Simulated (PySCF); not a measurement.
**C3H9PSi: core binding energies at several levels of theory**

How much do the core binding energies of C3H9PSi (`C[Si]1(P)CC1`) depend on the level of theory, and what does each level cost?

Programs: PySCF 2.14.0, with density-fitted response routines of our own. Each step states its level of theory. These are calculated values for one molecule in the gas phase, unless marked as measured. Atoms are numbered from 0 throughout.

## 1. The starting structure

14 atoms, charge 0, multiplicity 1; geometry from: GFN2-xTB. The atoms were then displaced at random by about 0.01 Å, so the start is not that level's minimum.

Bonds of the start (Å): C0–Si1 1.94, Si1–P2 2.23, Si1–C3 1.85, C3–C4 1.54, C4–Si1 1.89, C0–H5 1.06, C0–H6 1.07, C0–H7 1.10, P2–H8 1.41, P2–H9 1.38, C3–H10 1.10, C3–H11 1.09, C4–H12 1.08, C4–H13 1.09.

## 2. Optimising the geometry at PBE0-D3(BJ)/def2-SVP

Job settings and geometry (Å):

```
{"job": {"xc": "PBE0", "basis": "def2-SVP", "d3": "d3bj", "grid": 1, "shake": 0.01, "kind": "geom"}, "charge": 0, "multiplicity": 1}
C      1.172200    -1.394500    -0.513360
Si     0.156600     0.166960     0.013290
P      1.218030     2.090670     0.403260
C     -1.433500    -0.075880     0.936870
C     -1.642470     0.309100    -0.544430
H      1.876160    -1.639180     0.237420
H      0.501450    -2.217070    -0.674560
H      1.705450    -1.177950    -1.447810
H      2.179400     1.519290     1.265750
H      2.071410     1.975750    -0.677430
H     -1.815900     0.648290     1.669790
H     -1.791060    -1.072530     1.205760
H     -2.098880    -0.432810    -1.179800
H     -2.106040     1.284770    -0.702500
```

On the command line:

```console
OMP_NUM_THREADS=1 python probes_run.py task.json out
```

One launch serves the whole session: the jobs run in the order shown.

Standard output:

```text
step   0  E = -749.88594557  max force = 0.038222
step   1  E = -749.89115943  max force = 0.005002
step   2  E = -749.89161097  max force = 0.002352
step   3  E = -749.89166761  max force = 0.001178
step   4  E = -749.89168653  max force = 0.000412
step   5  E = -749.89170337  max force = 0.000765
step   6  E = -749.89171787  max force = 0.000893
step   7  E = -749.89172879  max force = 0.000584
step   8  E = -749.89173374  max force = 0.000294
optimisation converged
```

Run time: 86 s. Hardware: 1 thread of Arm Neoverse N1, shared host; peak memory 0.49 GiB.

Along the way:

```
step  energy from step 0 (eV)  largest force component (eV/Å)
   0                   0.0000                          1.9655
   1                  -0.1419                          0.2572
   2                  -0.1542                          0.1209
   3                  -0.1557                          0.0606
   4                  -0.1562                          0.0212
   5                  -0.1567                          0.0393
   6                  -0.1571                          0.0459
   7                  -0.1574                          0.0300
   8                  -0.1575                          0.0151
```

Close pairs (by a distance rule), those that changed most:

```
  bond  before (Å)  after (Å)  change (Å)
C0–Si1       1.936      1.872      -0.063
 P2–H9       1.382      1.430      +0.049
 C0–H5       1.058      1.101      +0.043
 C0–H6       1.074      1.101      +0.027
Si1–C4       1.889      1.862      -0.027
C4–H12       1.078      1.096      +0.018
 P2–H8       1.412      1.430      +0.018
Si1–P2       2.231      2.243      +0.011
```

The end geometry stands in the next job.

```
                         at the end point                value
rotational constants (GHz, main isotopes)  3.852, 2.303, 1.675
                        dipole moment (D)                 1.60
```

## 3. X-ray photoelectron lines: SCAN, X2C

Job settings and geometry (Å):

```
{"job": {"kind": "xps"}, "charge": 0, "multiplicity": 1}
C      1.029920    -1.509924    -0.205083
Si     0.153428     0.127354     0.032215
P      1.353515     1.987149     0.393139
C     -1.571409     0.158696     0.732299
C     -1.495791     0.409092    -0.785616
H      1.649200    -1.759508     0.670072
H      0.287880    -2.311042    -0.345294
H      1.682714    -1.481832    -1.090795
H      2.186680     1.403273     1.398685
H      2.294155     1.729589    -0.653326
H     -1.886993     1.003802     1.353884
H     -2.030602    -0.784564     1.050674
H     -1.904519    -0.378358    -1.429662
H     -1.767634     1.412064    -1.132089
```

Level: delta-SCF UKS SCAN, pcX-2 on the ionised atom, pcseg-1 elsewhere, spin-free X2C.

Standard output:

```text
ground state, core basis on atom 0 (C), 154 functions
  cycle   1  E = -751.70611496  |g| = 5.95e-01
  cycle   2  E = -751.56177479  |g| = 8.98e-01
  cycle   3  E = -751.80145209  |g| = 1.23e-01
  cycle   4  E = -751.80617024  |g| = 4.12e-02
  cycle   5  E = -751.80657864  |g| = 1.27e-02
  cycle   6  E = -751.80662634  |g| = 4.17e-03
  cycle   7  E = -751.80663195  |g| = 1.19e-03
  cycle   8  E = -751.80663076  |g| = 2.58e-04
  E(ground) = -751.86687403 Eh
hole in C 1s of atom 0
  cycle   1  E = -740.56530002  |g| = 1.50e+00
  cycle   2  E = -739.76098236  |g| = 1.85e+00
  cycle   3  E = -741.04250913  |g| = 4.13e-01
  cycle   4  E = -741.08626533  |g| = 2.82e-01
  cycle   5  E = -741.13885593  |g| = 5.99e-02
  cycle   6  E = -741.14033166  |g| = 2.75e-02
  cycle   7  E = -741.14084320  |g| = 6.05e-03
  cycle   8  E = -741.14087158  |g| = 1.95e-03
  cycle   9  E = -741.14087593  |g| = 8.59e-04
  cycle  10  E = -741.14087574  |g| = 3.51e-04
  E(ion) = -741.19978147 Eh   <S^2> = 0.7673   hole on atom = 1.000   binding energy = 290.266 eV
ground state, core basis on atom 1 (Si), 165 functions
  cycle   1  E = -751.90528964  |g| = 2.87e-01
  cycle   2  E = -751.90525394  |g| = 3.95e-02
  cycle   3  E = -751.90503130  |g| = 4.18e-02
  cycle   4  E = -751.90548653  |g| = 8.39e-03
  cycle   5  E = -751.90550593  |g| = 1.19e-03
  cycle   6  E = -751.90550935  |g| = 2.48e-04
  E(ground) = -751.92368697 Eh
hole in Si 1s of atom 1
  cycle   1  E = -682.98824541  |g| = 4.35e+00
  cycle   2  E = -682.71256588  |g| = 2.33e+00
  cycle   3  E = -683.21731686  |g| = 1.09e+00
  cycle   4  E = -683.96057403  |g| = 4.03e-01
  cycle   5  E = -684.04841479  |g| = 1.75e-01
  cycle   6  E = -684.06397684  |g| = 6.42e-02
  cycle   7  E = -684.06626605  |g| = 1.20e-02
  cycle   8  E = -684.06636335  |g| = 5.65e-03
  cycle   9  E = -684.06638426  |g| = 1.81e-03
  cycle  10  E = -684.06638609  |g| = 4.32e-04
  E(ion) = -684.09280855 Eh   <S^2> = 0.7531   hole on atom = 1.000   binding energy = 1845.772 eV
hole in Si 2p of atom 1
  cycle   1  E = -747.64682917  |g| = 1.25e+00
  cycle   2  E = -747.20864705  |g| = 1.35e+00
  cycle   3  E = -747.88145227  |g| = 3.93e-01
  cycle   4  E = -747.97610180  |g| = 1.44e-01
  cycle   5  E = -747.98496702  |g| = 8.06e-02
  cycle   6  E = -747.98882736  |g| = 9.18e-03
  cycle   7  E = -747.98887417  |g| = 4.61e-03
  cycle   8  E = -747.98888927  |g| = 1.55e-03
  cycle   9  E = -747.98889234  |g| = 4.27e-04
  E(ion) = -748.01895900 Eh   <S^2> = 0.7522   hole on atom = 1.002   binding energy = 106.253 eV
  2p3/2 = 106.018 eV   2p1/2 = 106.642 eV
ground state, core basis on atom 2 (P), 165 functions
  cycle   1  E = -751.92009477  |g| = 3.41e-01
  cycle   2  E = -751.91967156  |g| = 5.37e-02
  cycle   3  E = -751.91855402  |g| = 8.00e-02
  cycle   4  E = -751.92065925  |g| = 9.18e-03
  cycle   5  E = -751.92068091  |g| = 3.76e-03
  cycle   6  E = -751.92068605  |g| = 5.94e-04
  cycle   7  E = -751.92068701  |g| = 1.15e-04
  E(ground) = -751.95057989 Eh
hole in P 1s of atom 2
  cycle   1  E = -671.76579911  |g| = 4.72e+00
  cycle   2  E = -670.61688190  |g| = 2.46e+00
  cycle   3  E = -667.16601786  |g| = 2.36e+00
  cycle   4  E = -672.88579944  |g| = 2.68e-01
  cycle   5  E = -672.89022874  |g| = 2.30e-01
  cycle   6  E = -672.91948737  |g| = 4.67e-02
  cycle   7  E = -672.92031670  |g| = 2.85e-02
  cycle   8  E = -672.92079183  |g| = 5.65e-03
  cycle   9  E = -672.92081227  |g| = 1.01e-03
  cycle  10  E = -672.92081222  |g| = 3.28e-04
  E(ion) = -672.95135038 Eh   <S^2> = 0.7520   hole on atom = 1.000   binding energy = 2149.679 eV
hole in P 2p of atom 2
  cycle   1  E = -746.50304744  |g| = 1.38e+00
  cycle   2  E = -745.24885368  |g| = 1.61e+00
  cycle   3  E = -746.52606625  |g| = 7.07e-01
  cycle   4  E = -746.88582844  |g| = 1.46e-01
  cycle   5  E = -746.89240262  |g| = 1.01e-01
  cycle   6  E = -746.89712818  |g| = 4.34e-02
  cycle   7  E = -746.89834600  |g| = 1.16e-02
  cycle   8  E = -746.89842572  |g| = 3.14e-03
  cycle   9  E = -746.89843261  |g| = 1.35e-03
  cycle  10  E = -746.89843417  |g| = 5.50e-04
  cycle  11  E = -746.89843542  |g| = 3.21e-04
  E(ion) = -746.93948522 Eh   <S^2> = 0.7539   hole on atom = 1.002   binding energy = 136.359 eV
  2p3/2 = 136.122 eV   2p1/2 = 137.013 eV
ground state, core basis on atom 3 (C), 154 functions
  cycle   1  E = -751.80876323  |g| = 6.74e-02
  cycle   2  E = -751.80843283  |g| = 4.76e-02
  cycle   3  E = -751.80910144  |g| = 2.20e-02
  cycle   4  E = -751.80926717  |g| = 5.54e-03
  cycle   5  E = -751.80927606  |g| = 5.06e-04
  cycle   6  E = -751.80927607  |g| = 1.15e-04
  E(ground) = -751.86901440 Eh
hole in C 1s of atom 3
  cycle   1  E = -740.57400526  |g| = 1.51e+00
  cycle   2  E = -739.73984106  |g| = 1.92e+00
  cycle   3  E = -741.11104796  |g| = 3.41e-01
  cycle   4  E = -741.15671665  |g| = 1.08e-01
  cycle   5  E = -741.16230799  |g| = 4.13e-02
  cycle   6  E = -741.16325858  |g| = 8.49e-03
  cycle   7  E = -741.16330695  |g| = 4.18e-03
  cycle   8  E = -741.16331958  |g| = 1.73e-03
  cycle   9  E = -741.16332185  |g| = 1.01e-03
  cycle  10  E = -741.16332347  |g| = 3.51e-04
  E(ion) = -741.22185424 Eh   <S^2> = 0.7723   hole on atom = 1.000   binding energy = 289.724 eV
```

Run time: 72 s. Hardware: 1 thread of Arm Neoverse N1, shared host; peak memory 0.67 GiB.

Binding energies by hole, beside the orbital energy of the ground state; the difference holds orbital relaxation and, for a density functional, its self-interaction error:

```
       hole  stands for                                     environment  ΔSCF (eV; 2p as the shell's mean)  −ε (eV)   ⟨S²⟩
  C1s on C0          C0                      methyl carbon bonded to Si                             290.27    273.5  0.767
Si1s on Si1         Si1  silicon bonded to 3 C, P, in a 3-membered ring                            1845.77   1793.1  0.753
Si2p on Si1         Si1  silicon bonded to 3 C, P, in a 3-membered ring                             106.23     96.0  0.752
  P1s on P2          P2                    phosphorus bonded to Si, 2 H                            2149.68   2092.6  0.752
  P2p on P2          P2                    phosphorus bonded to Si, 2 H                             136.42    125.6  0.754
  C1s on C3      C3, C4                      three-membered-ring carbon                             289.72    273.4  0.772
```

Each hole run stands for the others of its class of like atoms.

With the spin-orbit splitting: Si1 2p3/2 106.02, 2p1/2 106.64 eV; P2 2p3/2 136.12, 2p1/2 137.01 eV. The table gives each 2p level as the mean over the whole 2p shell (two parts 2p3/2, one part 2p1/2), which differs a little from the single hole in the log.

## 4. Core holes by ΔSCF: B3LYP, X2C

The job, as its differences from that of step 3:

```diff
@@ -1,2 +1,2 @@
-{"job": {"kind": "xps"}, "charge": 0, "multiplicity": 1}
+{"job": {"kind": "xps", "xc": "B3LYP"}, "charge": 0, "multiplicity": 1}
 C      1.029920    -1.509924    -0.205083
```

With the program's defaults for keys left out, this is: delta-SCF UKS B3LYP, pcX-2 on the ionised atom, pcseg-1 elsewhere, spin-free X2C.

Standard output:

```text
ground state, core basis on atom 0 (C), 154 functions
  cycle   1  E = -751.83838896  |g| = 4.99e-01
  cycle   2  E = -751.77105858  |g| = 6.93e-01
  cycle   3  E = -751.90628225  |g| = 7.46e-02
  cycle   4  E = -751.90773783  |g| = 2.88e-02
  cycle   5  E = -751.90794336  |g| = 7.04e-03
  cycle   6  E = -751.90796166  |g| = 1.41e-03
  cycle   7  E = -751.90796218  |g| = 2.58e-04
  E(ground) = -751.90823433 Eh
hole in C 1s of atom 0
  cycle   1  E = -740.67062079  |g| = 1.51e+00
  cycle   2  E = -740.07934341  |g| = 1.76e+00
  cycle   3  E = -741.18679037  |g| = 3.12e-01
  cycle   4  E = -741.21691103  |g| = 1.84e-01
  cycle   5  E = -741.23778261  |g| = 3.48e-02
  cycle   6  E = -741.23836854  |g| = 1.24e-02
  cycle   7  E = -741.23847623  |g| = 2.00e-03
  cycle   8  E = -741.23848055  |g| = 8.79e-04
  cycle   9  E = -741.23848034  |g| = 4.04e-04
  E(ion) = -741.23870100 Eh   <S^2> = 0.7600   hole on atom = 1.000   binding energy = 290.333 eV
ground state, core basis on atom 1 (Si), 165 functions
  cycle   1  E = -751.97790090  |g| = 1.64e-01
  cycle   2  E = -751.97794107  |g| = 3.84e-02
  cycle   3  E = -751.97796555  |g| = 2.71e-02
  cycle   4  E = -751.97812845  |g| = 5.51e-03
  cycle   5  E = -751.97813581  |g| = 1.13e-03
  cycle   6  E = -751.97813753  |g| = 7.86e-05
  E(ground) = -751.97817586 Eh
hole in Si 1s of atom 1
  cycle   1  E = -683.09955275  |g| = 4.39e+00
  cycle   2  E = -683.07790678  |g| = 2.21e+00
  cycle   3  E = -683.65341936  |g| = 9.17e-01
  cycle   4  E = -684.12376549  |g| = 3.46e-01
  cycle   5  E = -684.19047261  |g| = 1.21e-01
  cycle   6  E = -684.19801101  |g| = 3.25e-02
  cycle   7  E = -684.19858825  |g| = 3.83e-03
  cycle   8  E = -684.19859838  |g| = 1.12e-03
  cycle   9  E = -684.19859955  |g| = 4.95e-04
  E(ion) = -684.19863875 Eh   <S^2> = 0.7522   hole on atom = 1.000   binding energy = 1844.375 eV
hole in Si 2p of atom 1
  cycle   1  E = -747.72715607  |g| = 1.24e+00
  cycle   2  E = -747.47760201  |g| = 1.23e+00
  cycle   3  E = -748.01680009  |g| = 2.95e-01
  cycle   4  E = -748.06877474  |g| = 1.05e-01
  cycle   5  E = -748.07356848  |g| = 5.37e-02
  cycle   6  E = -748.07522367  |g| = 3.57e-03
  cycle   7  E = -748.07523229  |g| = 1.01e-03
  cycle   8  E = -748.07523316  |g| = 4.46e-04
  E(ion) = -748.07525743 Eh   <S^2> = 0.7526   hole on atom = 1.002   binding energy = 106.204 eV
  2p3/2 = 105.977 eV   2p1/2 = 106.596 eV
ground state, core basis on atom 2 (P), 165 functions
  cycle   1  E = -752.00262787  |g| = 1.93e-01
  cycle   2  E = -752.00265706  |g| = 3.97e-02
  cycle   3  E = -752.00258293  |g| = 3.45e-02
  cycle   4  E = -752.00289625  |g| = 9.58e-03
  cycle   5  E = -752.00291967  |g| = 1.54e-03
  cycle   6  E = -752.00292014  |g| = 1.70e-04
  E(ground) = -752.00300732 Eh
hole in P 1s of atom 2
  cycle   1  E = -671.91886145  |g| = 4.76e+00
  cycle   2  E = -671.22930812  |g| = 2.40e+00
  cycle   3  E = -671.55010099  |g| = 1.46e+00
  cycle   4  E = -673.03383592  |g| = 2.42e-01
  cycle   5  E = -673.05698801  |g| = 1.38e-01
  cycle   6  E = -673.06637539  |g| = 2.89e-02
  cycle   7  E = -673.06681749  |g| = 1.48e-02
  cycle   8  E = -673.06694466  |g| = 2.64e-03
  cycle   9  E = -673.06694978  |g| = 8.21e-04
  cycle  10  E = -673.06695008  |g| = 2.17e-04
  E(ion) = -673.06715381 Eh   <S^2> = 0.7518   hole on atom = 1.000   binding energy = 2147.954 eV
hole in P 2p of atom 2
  cycle   1  E = -746.61072810  |g| = 1.37e+00
  cycle   2  E = -746.10094858  |g| = 1.39e+00
  cycle   3  E = -746.85507144  |g| = 4.53e-01
  cycle   4  E = -746.98587741  |g| = 1.46e-01
  cycle   5  E = -746.99469146  |g| = 6.91e-02
  cycle   6  E = -746.99721383  |g| = 1.95e-02
  cycle   7  E = -746.99745539  |g| = 3.72e-03
  cycle   8  E = -746.99746399  |g| = 1.05e-03
  cycle   9  E = -746.99746445  |g| = 4.04e-04
  E(ion) = -746.99766437 Eh   <S^2> = 0.7524   hole on atom = 1.002   binding energy = 136.202 eV
  2p3/2 = 135.965 eV   2p1/2 = 136.850 eV
ground state, core basis on atom 3 (C), 154 functions
  cycle   1  E = -751.90989773  |g| = 4.41e-02
  cycle   2  E = -751.90982431  |g| = 2.52e-02
  cycle   3  E = -751.90990375  |g| = 1.91e-02
  cycle   4  E = -751.91000152  |g| = 2.71e-03
  cycle   5  E = -751.91000532  |g| = 3.36e-04
  E(ground) = -751.90977886 Eh
hole in C 1s of atom 3
  cycle   1  E = -740.67981271  |g| = 1.52e+00
  cycle   2  E = -740.01474528  |g| = 1.84e+00
  cycle   3  E = -741.22945311  |g| = 2.70e-01
  cycle   4  E = -741.25875734  |g| = 6.95e-02
  cycle   5  E = -741.26102069  |g| = 2.49e-02
  cycle   6  E = -741.26135133  |g| = 4.19e-03
  cycle   7  E = -741.26136357  |g| = 1.75e-03
  cycle   8  E = -741.26136755  |g| = 7.18e-04
  cycle   9  E = -741.26136774  |g| = 2.69e-04
  E(ion) = -741.26112927 Eh   <S^2> = 0.7613   hole on atom = 1.000   binding energy = 289.765 eV
```

It took 89 s on 1 thread of Arm Neoverse N1, shared host; peak memory 0.67 GiB.

The holes in one table. −ε is the ground-state orbital energy:

```
       hole  stands for                                     environment  ΔSCF (eV; 2p as the shell's mean)  −ε (eV)   ⟨S²⟩
  C1s on C0          C0                      methyl carbon bonded to Si                             290.33    276.9  0.760
Si1s on Si1         Si1  silicon bonded to 3 C, P, in a 3-membered ring                            1844.38   1802.6  0.752
Si2p on Si1         Si1  silicon bonded to 3 C, P, in a 3-membered ring                             106.18     98.6  0.753
  P1s on P2          P2                    phosphorus bonded to Si, 2 H                            2147.95   2102.1  0.752
  P2p on P2          P2                    phosphorus bonded to Si, 2 H                             136.26    127.8  0.752
  C1s on C3      C3, C4                      three-membered-ring carbon                             289.76    276.7  0.761
```

Each hole run stands for the others of its class of like atoms.

With the spin-orbit splitting: Si1 2p3/2 105.98, 2p1/2 106.60 eV; P2 2p3/2 135.96, 2p1/2 136.85 eV. The table gives each 2p level as the mean over the whole 2p shell (two parts 2p3/2, one part 2p1/2), which differs a little from the single hole in the log.

[end of part 1 of 4]
